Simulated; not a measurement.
# HfC5: from a guess to a relaxed structure, part 3 of 3

Where does this trial cell of HfC5 go when cell and atoms are let free?

DFT PBE, scalar-relativistic, plane waves, PAW. Earlier steps stand in the parts before.

## (5) Full relaxation

The end of the coarse run is made exact in the group found at a tolerance of 0.06 Å and reduced to its primitive cell.

Input file input.yaml:

```yaml
crystal:
  lattice:
    - [0.0, 2.9942137951, 2.9942137951]
    - [2.9942137951, 0.0, 2.9942137951]
    - [2.9942137951, 2.9942137951, 0.0]
  atoms:
    - { symbol: Hf, position: [0.0, 0.0, 0.0] }
    - { symbol: C, position: [0.75, 0.75, 0.75] }
    - { symbol: C, position: [0.4080202673, 0.7759391982, 0.4080202673] }
    - { symbol: C, position: [0.4080202673, 0.4080202673, 0.7759391982] }
    - { symbol: C, position: [0.4080202673, 0.4080202673, 0.4080202673] }
    - { symbol: C, position: [0.7759391982, 0.4080202673, 0.4080202673] }
basis:
  ecutwfc: 420
kpoints:
  mp_grid: { grid: [12, 12, 12] }
hamiltonian:
  xc: pbe
scf:
  occupations: { method: gaussian, width: 0.1 }
output:
  forces: true
  stress: true
  eigenvalues: true
  write_density: true
  write_potential: true
  elf: true
  volumetric_format: npy
relax:
  adjacent_minimum: "off"
  f_tol: 0.01
  max_steps: 80
  cell: { stress_tol: 0.05 }
```

On the command line:

```bash
$ dft run input.yaml --threads 1 --pin off --max-ram 2560MiB --backend cpu --events-out ev --progress --plain --runs-dir out
```

The program printed:

```text
Warning: RAYON_NUM_THREADS=1 ignored (pool sized by the plan → 1); use --threads N
Engine: dft, x86_64-unknown-linux-gnu
Pseudopotentials: kind: paw
Pseudopotential: Hf, paw, valence charge 26, recommended cutoff 420 eV (normal), Hf.paw
Pseudopotential: C, paw, valence charge 4, recommended cutoff 420 eV (normal), C.paw
Functional definition: PBE
  parameter kappa = 0.804
  parameter beta = 0.06672455060314922
  exchange = pbe_x(kappa = kappa, mu = beta*pi^2/3)
  correlation = pbe_c(beta = beta)
Crystal: 6 atoms, lattice volume = 53.688 Å³
Basis set: ecut = 420 eV, 1067 PW (Γ), exchange–correlation on 60×60×60 points (8 copies of the dense FFT grid, shifted against one another)
Bands: 29, of which v1, the nominal top of the filled ones, is band 23 counted from 1 (22 counted from 0)
Symmetry: 24 space group operations
Space group: F-43m (ITA 216), of the structure as read, at distance tolerance 3.8e-5 Å
k-points: 72 of 1728 (time reversal used)
Non-local potential: Hf, projectors of the file, l = 0: 3, l = 1: 2, l = 2: 2, l = 3: 3
Non-local potential: C, projectors of the file, l = 0: 2, l = 1: 2, l = 2: 1
PAW form: soft (Blöchl's): semilocal exchange-correlation on the pseudo side does not see the compensation charge
PAW one-centre angular grid: Hf, 590 points (default); XC on 64 Gauss nodes
PAW one-centre angular grid: C, 110 points (default); XC on 64 Gauss nodes
Initial density: superposition of atomic densities (neutral atoms: chi_scale 0, normalization atom), corrected by the library's trained network
Initial wavefunctions: pseudopotential atomic-orbital guess
Functional: x = pbe(κ = 0.804, μ = 0.2195149727645171), c = pbe(β = 0.06672455060314922)
SCF iter   1: F=—  HF=-16963.627547 eV  |F-HF|=—  |Δ(HF+E_count)|=         —  Δρ=3.09e-2  dr2=1.01e0  ethr=1.77e-3  ⟨swp⟩=4.3  Hψ=7844  notcnv=0
preconditioner: auto → Kerker (q_TF=auto, 2.659 Å⁻¹)  [metal: Δε(μ)=0.005 eV  Ē_g=15.038 eV  σ=0.100 eV  W_gap=0.03  n_scr=14 (ndim 8)  ℏωp=33.6 eV  f_vac=0.000  D(μ)=3.55/eV (n_scr^D=26)]
SCF iter   2: F=—  HF=-16963.453765 eV  |F-HF|=—  |Δ(HF+E_count)|=   1.74e-1  Δρ=7.10e-3  dr2=3.74e-2  ethr=1.77e-3  ⟨swp⟩=2.0  Hψ=2984  notcnv=0  defer=73
SCF iter   3: F=—  HF=-16963.450797 eV  |F-HF|=—  |Δ(HF+E_count)|=   2.97e-3  Δρ=4.49e-3  dr2=9.67e-3  ethr=8.12e-5  ⟨swp⟩=1.5  Hψ=2067  notcnv=0  defer=76
SCF iter   4: F=—  HF=-16963.450599 eV  |F-HF|=—  |Δ(HF+E_count)|=   1.97e-4  Δρ=1.06e-3  dr2=6.19e-4  ethr=2.10e-5  ⟨swp⟩=2.8  Hψ=3757  notcnv=0  defer=76
SCF iter   5: F=—  HF=-16963.450127 eV  |F-HF|=—  |Δ(HF+E_count)|=   4.72e-4  Δρ=4.62e-4  dr2=1.58e-4  ethr=1.34e-6  ⟨swp⟩=2.0  Hψ=2936  notcnv=0  defer=76
SCF iter   6: F=—  HF=-16963.450146 eV  |F-HF|=—  |Δ(HF+E_count)|=   1.86e-5  Δρ=3.05e-4  dr2=8.47e-5  ethr=3.44e-7  ⟨swp⟩=2.0  Hψ=3679  notcnv=0  defer=76
SCF iter   7: F=—  HF=-16963.450138 eV  |F-HF|=—  |Δ(HF+E_count)|=   8.32e-6  Δρ=6.69e-5  dr2=3.47e-6  ethr=1.84e-7  ⟨swp⟩=1.7  Hψ=2180  notcnv=0  defer=76
SCF iter   8: F=—  HF=-16963.450137 eV  |F-HF|=—  |Δ(HF+E_count)|=   4.51e-7  Δρ=1.70e-5  dr2=2.24e-7  ethr=7.54e-9  ⟨swp⟩=2.5  Hψ=3173  notcnv=0  defer=76
SCF iter   9: F=-16963.450137 eV  HF=-16963.450137 eV  |F-HF|=1.85e-9  |Δ(HF+E_count)|=   3.10e-8  Δρ=1.97e-6  dr2=1.81e-9  ethr=2.17e-10  ⟨swp⟩=12.3  Hψ=13234  notcnv=0
SCF 1 converged in 9 iterations: F = -16963.450137 eV  dr2 = 1.81e-9
relax step   1: F+E_penalty+E_count = -16963.45013728 eV  Δ(F+E_penalty+E_count) = +0.000e0 eV  max|allowed force component| = 9.749e-2 eV/Å  Δτ_max = 0.0000 Å  P = -0.109 GPa  Ω = 53.688 Å³  (9 SCF iters, dr2 threshold 1.00e-7 eV, accepted)
Crystal: 6 atoms, lattice volume = 53.923 Å³
Initial density: handed on by an earlier stage of this run
Initial wavefunctions: those handed on with the density
iter 1 solved again at ethr=1.19e-6 eV; its pass at ethr=3.10e-3 eV (dr2=5.48e-4 eV) is discarded
SCF iter   1: F=—  HF=-16963.450318 eV  |F-HF|=—  |Δ(HF+E_count)|=         —  Δρ=7.11e-4  dr2=5.54e-4  ethr=1.19e-6  ⟨swp⟩=2.0  Hψ=9798  notcnv=0
preconditioner: auto → Kerker (q_TF=auto, 2.657 Å⁻¹)  [metal: Δε(μ)=0.004 eV  Ē_g=14.960 eV  σ=0.100 eV  W_gap=0.02  n_scr=14 (ndim 8)  ℏωp=33.5 eV  f_vac=0.000  D(μ)=4.09/eV (n_scr^D=58)]
SCF iter   2: F=—  HF=-16963.450236 eV  |F-HF|=—  |Δ(HF+E_count)|=   8.21e-5  Δρ=4.14e-4  dr2=1.94e-4  ethr=1.19e-6  ⟨swp⟩=1.1  Hψ=2096  notcnv=0
SCF iter   3: F=—  HF=-16963.450190 eV  |F-HF|=—  |Δ(HF+E_count)|=   4.59e-5  Δρ=7.46e-5  dr2=4.23e-6  ethr=4.21e-7  ⟨swp⟩=2.8  Hψ=3556  notcnv=0
SCF iter   4: F=—  HF=-16963.450186 eV  |F-HF|=—  |Δ(HF+E_count)|=   3.57e-6  Δρ=4.54e-5  dr2=8.63e-7  ethr=9.20e-9  ⟨swp⟩=2.0  Hψ=3699  notcnv=0
iter 5 did not close the SCF: its close was put off for the readings that it lacked (scf_convergence_deferred on its scf_iter line)
SCF iter   5: F=-16963.450186 eV  HF=-16963.450186 eV  |F-HF|=2.96e-8  |Δ(HF+E_count)|=   9.27e-8  Δρ=1.05e-5  dr2=3.99e-8  ethr=1.88e-9  ⟨swp⟩=2.0  Hψ=3752  notcnv=0
SCF iter   6: F=-16963.450186 eV  HF=-16963.450186 eV  |F-HF|=4.98e-10  |Δ(HF+E_count)|=   1.36e-8  Δρ=1.80e-6  dr2=1.93e-9  ethr=8.68e-11  ⟨swp⟩=5.6  Hψ=12438  notcnv=0
SCF 2 converged in 6 iterations: F = -16963.450186 eV  dr2 = 1.93e-9
relax step   2: F+E_penalty+E_count = -16963.45018630 eV  Δ(F+E_penalty+E_count) = -4.902e-5 eV  max|allowed force component| = 5.848e-2 eV/Å  Δτ_max = 0.0024 Å  P = -0.653 GPa  Ω = 53.923 Å³  energy of the carried Pulay correction = -6.789e-4 eV  (6 SCF iters, dr2 threshold 5.94e-7 eV, accepted)
Crystal: 6 atoms, lattice volume = 53.841 Å³
iter 1 solved again at ethr=9.02e-7 eV; its pass at ethr=3.10e-3 eV (dr2=4.15e-4 eV) is discarded
SCF iter   1: F=—  HF=-16963.450995 eV  |F-HF|=—  |Δ(HF+E_count)|=         —  Δρ=6.84e-4  dr2=4.35e-4  ethr=9.02e-7  ⟨swp⟩=1.2  Hψ=9155  notcnv=0
preconditioner: auto → Kerker (q_TF=auto, 2.658 Å⁻¹)  [metal: Δε(μ)=0.005 eV  Ē_g=14.972 eV  σ=0.100 eV  W_gap=0.03  n_scr=14 (ndim 8)  ℏωp=33.6 eV  f_vac=0.000  D(μ)=4.06/eV (n_scr^D=58)]
SCF iter   2: F=—  HF=-16963.450933 eV  |F-HF|=—  |Δ(HF+E_count)|=   6.18e-5  Δρ=3.90e-4  dr2=1.50e-4  ethr=9.02e-7  ⟨swp⟩=1.0  Hψ=2088  notcnv=0
SCF iter   3: F=—  HF=-16963.450895 eV  |F-HF|=—  |Δ(HF+E_count)|=   3.75e-5  Δρ=3.88e-5  dr2=1.03e-6  ethr=3.26e-7  ⟨swp⟩=2.0  Hψ=2701  notcnv=0
iter 4 did not close the SCF: its close was put off for the readings that it lacked (scf_convergence_deferred on its scf_iter line)
SCF iter   4: F=-16963.450895 eV  HF=-16963.450895 eV  |F-HF|=4.67e-7  |Δ(HF+E_count)|=   1.84e-9  Δρ=1.69e-5  dr2=1.33e-7  ethr=2.24e-9  ⟨swp⟩=2.0  Hψ=3752  notcnv=0
iter 5 did not close the SCF: its close was put off for the readings that it lacked (scf_convergence_deferred on its scf_iter line)
SCF iter   5: F=-16963.450895 eV  HF=-16963.450895 eV  |F-HF|=2.61e-8  |Δ(HF+E_count)|=   1.54e-7  Δρ=7.32e-6  dr2=2.49e-8  ethr=2.90e-10  ⟨swp⟩=2.0  Hψ=3734  notcnv=0
SCF iter   6: F=-16963.450895 eV  HF=-16963.450895 eV  |F-HF|=2.04e-9  |Δ(HF+E_count)|=   9.03e-9  Δρ=2.97e-6  dr2=6.70e-9  ethr=5.42e-11  ⟨swp⟩=5.1  Hψ=12578  notcnv=0
SCF 3 converged in 6 iterations: F = -16963.450895 eV  dr2 = 6.70e-9
relax step   3: F+E_penalty+E_count = -16963.45089513 eV  Δ(F+E_penalty+E_count) = -7.088e-4 eV  max|allowed force component| = 1.339e-2 eV/Å  Δτ_max = 0.0011 Å  P = -0.156 GPa  Ω = 53.841 Å³  energy of the carried Pulay correction = -4.424e-4 eV  (6 SCF iters, dr2 threshold 6.00e-7 eV, accepted)
[... 12 lines left out ...]
relax step   4: F+E_penalty+E_count = -16963.45100023 eV  Δ(F+E_penalty+E_count) = -1.051e-4 eV  max|allowed force component| = 1.558e-4 eV/Å  Δτ_max = 0.0003 Å  P = +0.001 GPa  Ω = 53.814 Å³  energy of the carried Pulay correction = -3.643e-4 eV  (6 SCF iters, dr2 threshold 6.12e-8 eV, accepted)
Initial wavefunctions: pseudopotential atomic-orbital guess (no wavefunctions were taken with the density)
iter 1 solved again at ethr=8.03e-8 eV; its pass at ethr=3.10e-3 eV (dr2=3.69e-5 eV) is discarded
SCF iter   1: F=—  HF=-16963.451350 eV  |F-HF|=—  |Δ(HF+E_count)|=         —  Δρ=1.18e-5  dr2=1.22e-8  ethr=8.03e-8  ⟨swp⟩=3.5  Hψ=13161  notcnv=0
preconditioner: auto → Kerker (q_TF=auto, 2.658 Å⁻¹)  [metal: Δε(μ)=0.003 eV  Ē_g=14.974 eV  σ=0.100 eV  W_gap=0.01  n_scr=14 (ndim 8)  ℏωp=33.6 eV  f_vac=0.000  D(μ)=4.06/eV (n_scr^D=58)]
SCF iter   2: F=—  HF=-16963.451353 eV  |F-HF|=—  |Δ(HF+E_count)|=   3.13e-6  Δρ=6.52e-6  dr2=4.31e-9  ethr=2.66e-11  ⟨swp⟩=2.6  Hψ=3923  notcnv=0
SCF iter   3: F=—  HF=-16963.451353 eV  |F-HF|=—  |Δ(HF+E_count)|=   5.25e-9  Δρ=3.31e-6  dr2=1.12e-9  ethr=9.37e-12  ⟨swp⟩=2.9  Hψ=4097  notcnv=0
iter 4 did not close the SCF: its close was put off for the readings that it lacked (scf_convergence_deferred on its scf_iter line)
SCF iter   4: F=-16963.451353 eV  HF=-16963.451353 eV  |F-HF|=1.09e-11  |Δ(HF+E_count)|=   1.85e-9  Δρ=2.82e-7  dr2=4.77e-11  ethr=2.44e-12  ⟨swp⟩=2.0  Hψ=3465  notcnv=0
iter 5 did not close the SCF: its close was put off for the readings that it lacked (scf_convergence_deferred on its scf_iter line)
SCF iter   5: F=-16963.451353 eV  HF=-16963.451353 eV  |F-HF|=0.00e0  |Δ(HF+E_count)|=  3.64e-12  Δρ=1.03e-7  dr2=8.62e-12  ethr=1.00e-12  ⟨swp⟩=1.0  Hψ=2088  notcnv=0
iter 6 did not close the SCF: its close was put off for the readings that it lacked (scf_convergence_deferred on its scf_iter line)
SCF iter   6: F=-16963.451353 eV  HF=-16963.451353 eV  |F-HF|=0.00e0  |Δ(HF+E_count)|=  3.64e-12  Δρ=3.40e-8  dr2=1.10e-12  ethr=1.00e-12  ⟨swp⟩=1.0  Hψ=2088  notcnv=0
iter 7 did not close the SCF: its close was put off for the readings that it lacked (scf_convergence_deferred on its scf_iter line)
SCF iter   7: F=-16963.451353 eV  HF=-16963.451353 eV  |F-HF|=0.00e0  |Δ(HF+E_count)|=    0.00e0  Δρ=7.73e-9  dr2=4.34e-14  ethr=1.00e-12  ⟨swp⟩=1.0  Hψ=2088  notcnv=0
SCF iter   8: F=-16963.451353 eV  HF=-16963.451353 eV  |F-HF|=3.64e-12  |Δ(HF+E_count)|=  3.64e-12  Δρ=2.69e-9  dr2=6.74e-15  ethr=1.00e-12  ⟨swp⟩=3.0  Hψ=7016  notcnv=0
SCF 5 converged in 8 iterations: F = -16963.451353 eV  dr2 = 6.74e-15
relax step   5: F+E_penalty+E_count = -16963.45135340 eV  Δ(F+E_penalty+E_count) = -3.532e-4 eV  max|allowed force component| = 2.340e-4 eV/Å  Δτ_max = 0.0000 Å  P = +0.009 GPa  Ω = 53.814 Å³  stress off target by 8.96e-3 GPa  SCF on the basis re-selected at this cell (its energy is not comparable with the rows above)  (8 SCF iters)
basis re-selected at this cell: Δ(F+E_penalty+E_count) = -3.532e-4 eV, ΔP = +0.008 GPa vs the last step (what re-selecting the basis moved, of the pressure what is left beyond the Pulay correction that the steps carried, after the strain that the cell walked since its last selection, with what the two solves' SCF thresholds leave and, on support functions, any second-order correction that the steps lacked; it is no measure of the basis error at this ecutwfc). This SCF's stress stands 8.96e-3 GPa from its target on what of the cell is left free (relax.cell.stress_tol is 5.00e-2 GPa) and its largest allowed force component is 2.34e-4 eV/Å (relax.f_tol is 1.00e-2 eV/Å): within both
SCF converged after 8 iterations
Free energy (F): -16963.451353 eV
Harris-Foulkes:  -16963.451353 eV  (|F-HF|=3.64e-12)
Internal energy: -16963.431034 eV  (E = F + TS)
E sigma→0 (E₀):  -16963.441194 eV
Entropy (-TS):   -0.020319 eV (-3.387 meV/atom)
Fermi energy:    14.742168 eV
--- Per-component energies (eV) ---
  E_band       = 32.949345
  E_kinetic    = 848.039596
  E_local      = -6078.335802  (includes V_loc(G=0)·N_el)
  E_nonlocal   = -1106.400661
  E_hartree    = 2762.885214
  E_xc         = -535.959255
  E_vxc        = -558.476866  (∫ρ·V_xc dr)
  E_paw        = -7416.299686  (= ΣΔE_a)
  E_vpaw       = 1402.352626  (= ΣTr[D̂ρ^β])
  E_aug_tail   = 0.000025  (compensation charges beyond the density's cutoff)
  E_ewald      = -5437.360466
  E_smearing   = -0.020319  (= −TS)
  E_closure    = 0.000000  (closes the sum)
  Σ components = -16963.451353   (vs F -16963.451353, Δ=0.00e0)
--- Forces (eV/Å), atoms counted from 1 ---
  atom   1  Hf     0.00000000     0.00000000    -0.00000000
  atom   2  C      0.00000000     0.00000000    -0.00000000
  atom   3  C      0.00023401    -0.00023401     0.00023401
  atom   4  C      0.00023401     0.00023401    -0.00023401
  atom   5  C     -0.00023401    -0.00023401    -0.00023401
  atom   6  C     -0.00023401     0.00023401     0.00023401
  max |Σ_I F_I| component: 1.96e-16 eV/Å
--- Stress (GPa, compression-positive) ---
        0.008960       0.000000       0.000000
        0.000000       0.008960      -0.000000
        0.000000       0.000000       0.008960
  P = ⅓ Tr σ = 0.0090 GPa (0.090 kbar)
--- Band table (eV; the first three rows and the last of 72) ---
  k-point 0: bands = ["-47.5874", "-16.1957", "-16.1957", "-16.1957", "-6.0909", "2.4062", "2.4062", "2.4062", "2.4236", "2.4517", "2.4517", "2.4517", "3.9108", "5.7634", "5.7634", "5.7634", "9.2950", "9.5814", "9.5814", "9.5814", "10.4838", "10.4838", "15.9153", "15.9153", "15.9153", "20.6575", "20.6575", "20.6575", "21.5551"]
  k-point 1: bands = ["-47.5873", "-16.2003", "-16.1962", "-16.1962", "-6.0667", "2.3990", "2.4080", "2.4080", "2.4269", "2.4510", "2.4510", "2.4517", "3.7231", "5.6854", "5.6854", "5.9177", "8.7430", "9.6867", "9.6867", "10.4002", "10.5940", "10.5940", "15.6720", "15.8913", "15.8913", "20.4425", "20.4425", "20.6474", "21.3860"]
  k-point 2: bands = ["-47.5872", "-16.2130", "-16.1975", "-16.1975", "-6.0000", "2.3809", "2.4130", "2.4130", "2.4322", "2.4490", "2.4490", "2.4519", "3.3227", "5.4906", "5.4906", "6.1466", "8.4970", "9.9542", "9.9542", "10.9196", "10.9196", "11.4674", "15.1046", "15.7875", "15.7875", "19.9495", "19.9495", "20.4809", "20.9433"]
  k-point 71: bands = ["-47.5861", "-16.2378", "-16.2340", "-16.2205", "-5.7144", "2.4281", "2.4300", "2.4327", "2.4399", "2.4400", "2.4428", "2.4512", "2.7119", "4.1111", "4.2252", "8.0468", "9.5026", "9.5954", "10.2521", "12.1478", "13.8258", "14.2302", "14.4170", "14.9053", "16.1278", "17.4816", "18.2893", "19.4579", "19.9681"]
--- Relaxed structure (4 steps of the walk, 4 accepted, 1 SCFs on fresh bases) ---
  F+E_penalty+E_count = -16963.45135340 eV   max|allowed force component| = 2.340e-4 eV/Å   (the final SCF, on the basis selected at the relaxed cell)
  cell:  # Å, volume = 53.8139 Å³
    - [-2.1400562538161482e-33, 2.9965496256225492, 2.9965496256225492]
    - [2.9965496256225492, 1.579565330197633e-33, 2.9965496256225492]
    - [2.9965496256225492, 2.9965496256225492, -3.6177141433558694e-33]
  atoms:
    - { symbol: Hf, position: [9.806847864830582e-21, 7.543699300568305e-22, 1.4333086832217467e-20] }
    - { symbol: C, position: [0.75, 0.75, 0.75] }
    - { symbol: C, position: [0.4083815938003545, 0.7748552185989364, 0.40838159380035455] }
    - { symbol: C, position: [0.4083815938003545, 0.4083815938003545, 0.7748552185989364] }
    - { symbol: C, position: [0.4083815938003545, 0.4083815938003545, 0.4083815938003545] }
    - { symbol: C, position: [0.7748552185989364, 0.4083815938003545, 0.40838159380035455] }
```

Wall time 62 s (1 thread of AMD EPYC 7R43 (Zen 3), shared host); peak memory 0.49 GiB.

The steps of the relaxation:

| step | energy from step 1 (eV/cell) | largest force component (eV/Å) | pressure (GPa) | volume (Å³) |
| --- | --- | --- | --- | --- |
| 1 | 0.0000 | 0.0975 | -0.11 | 53.69 |
| 2 | 0.0000 | 0.0585 | -0.65 | 53.92 |
| 3 | -0.0008 | 0.0134 | -0.16 | 53.84 |
| 4 | -0.0009 | 0.0002 | 0.00 | 53.81 |
| 5 | -0.0012 | 0.0002 | 0.01 | 53.81 |

Step 1 is the start. Step 5 repeats the geometry before it on a plane-wave basis chosen anew for that cell, so its energy need not be comparable with the rows above.

Lengths and angles in the start's conventional setting:

|  | before | after | change |
| --- | --- | --- | --- |
| a (Å) | 5.988 | 5.993 | +0.1 % |
| b (Å) | 5.988 | 5.993 | +0.1 % |
| c (Å) | 5.988 | 5.993 | +0.1 % |
| volume (Å³/atom) | 8.95 | 8.97 | +0.2 % |
| shortest distance (Å) | 1.558 | 1.553 | -0.3 % |
| space group (0.01 Å) | F-43m | F-43m | same |

The run keeps the 24 symmetry operations of the start, so it could not have lowered the symmetry.

The maps below are laid out on this run's own conventional cell (a, b, c = 5.993, 5.993, 5.993 Å).

Density in a lattice plane of the grid's cell (edges 5.99 and 5.99 Å, at 0.092 of the third edge), which holds C.

Values in e/Å³, 12 rows by 12 columns:
```
3.51 1.36 0.24 0.42 1.47 1.66 1.31 0.58 0.33 0.22 0.27 1.38
0.35 0.24 0.16 0.29 1.01 1.47 0.83 0.33 0.25 0.29 0.26 0.27
0.31 0.42 0.29 0.18 0.29 0.42 0.31 0.22 0.29 0.38 0.29 0.22
0.83 1.47 1.01 0.29 0.16 0.24 0.35 0.27 0.26 0.29 0.25 0.33
1.31 1.66 1.47 0.42 0.24 1.36 3.51 1.38 0.27 0.22 0.33 0.58
1.39 1.31 0.83 0.31 0.35 3.51 9.66 3.51 0.35 0.31 0.83 1.31
1.31 0.58 0.33 0.22 0.27 1.38 3.51 1.36 0.24 0.42 1.47 1.66
0.83 0.33 0.25 0.29 0.26 0.27 0.35 0.24 0.16 0.29 1.01 1.47
0.31 0.22 0.29 0.38 0.29 0.22 0.31 0.42 0.29 0.18 0.29 0.42
0.35 0.27 0.26 0.29 0.25 0.33 0.83 1.47 1.01 0.29 0.16 0.24
3.51 1.38 0.27 0.22 0.33 0.58 1.31 1.66 1.47 0.42 0.24 1.36
9.66 3.51 0.35 0.31 0.83 1.31 1.39 1.31 0.83 0.31 0.35 3.51
```
Columns run along the first of these edges and rows up along the second, over one cell in 12 and 12 even steps from the bottom left corner. Atoms in the plane (fractional): C at (0.09, 0.59), C at (0.59, 0.09), C at (0.41, 0.91), C at (0.91, 0.41).

ELF in the same plane.

Ten even steps from ' ' (0.07) to '@' (0.85):
```
@@%%**::  ::##@@%%--..==##**++====--..    ::**%%
**++--    --%%@@%%::  ::**++--::........  ..--++
....      ::##@@@@##****##++::    ..::--::..  ..
  ..::::....--##@@@@@@@@##==..  ..--++++==::    
==##%%%%++::  ::++%%%%##==::....--++**++--....::
##@@@@@@@@##--....::::..      ::==++++--..  ..==
##****##@@@@##::      ......  ..::--::..    ::++
**::  ::%%@@%%--    --++**++--..  ........::--++
##==..--%%@@##::  ::**%%@@%%**::    ..--====++**
%%##**######==..  --##@@@@@@##--  ..==######**##
##**++====--..    ::**%%@@%%**::  ::##@@%%--..==
**++--::........  ..--++**++--    --%%@@%%::  ::
##++::    ..::--::..  ......      ::##@@@@##****
##==..  ..--++++==::      ..::::....--##@@@@@@@@
==::....--++**++--....::==##%%%%++::  ::++%%%%##
      ::==++++--..  ..==##@@@@@@@@##--....::::..
....  ..::--::..    ::++##****##@@@@##::      ..
**++--..  ........::--++**::  ::%%@@%%--    --++
@@%%**::    ..--====++**##==..--%%@@##::  ::**%%
@@@@##--  ..==######**##%%##**######==..  --##@@
```
Columns run along the first of these edges and rows up along the second, over one cell in 24 and 20 even steps from the bottom left corner. Atoms in the plane (fractional): C at (0.09, 0.59), C at (0.59, 0.09), C at (0.41, 0.91), C at (0.91, 0.41).

Both are smooth fields of the valence electrons: close to the nuclei they are not physical.

Outside the cores ELF peaks at 0.88 beside C, off the lines to its neighbours, 0.7 Å from C; 0.86 in the shell around C, 0.6 Å from C; 0.82 on the C–C line, 0.8 Å from C.

## (6) Summary of results

The summary covers parts 1 to 3. Changes of volume or cell count from the first structure of part 1.

```
                              quantity                                                                      value
symmetry at the end (tolerance 0.05 Å)                                                space group F-43m (No. 216)
                     conventional cell  a = 5.993 Å, b = 5.993 Å, c = 5.993 Å, α = 90.00°, β = 90.00°, γ = 90.00°
                                volume                                                               8.97 Å³/atom
              energy over the elements                                                              +2.11 eV/atom
                       gap on the mesh                                                               none (metal)
```

**Reading.** The space group F-43m (No. 216) is kept, and the volume per atom shrinks by 31.0 % from the first guess. The formation energy is positive, so the separate elements lie lower. No finished test with a distortion of lower symmetry is shown, so the end may be a saddle point. The runs treat Hf without spin-orbit coupling.
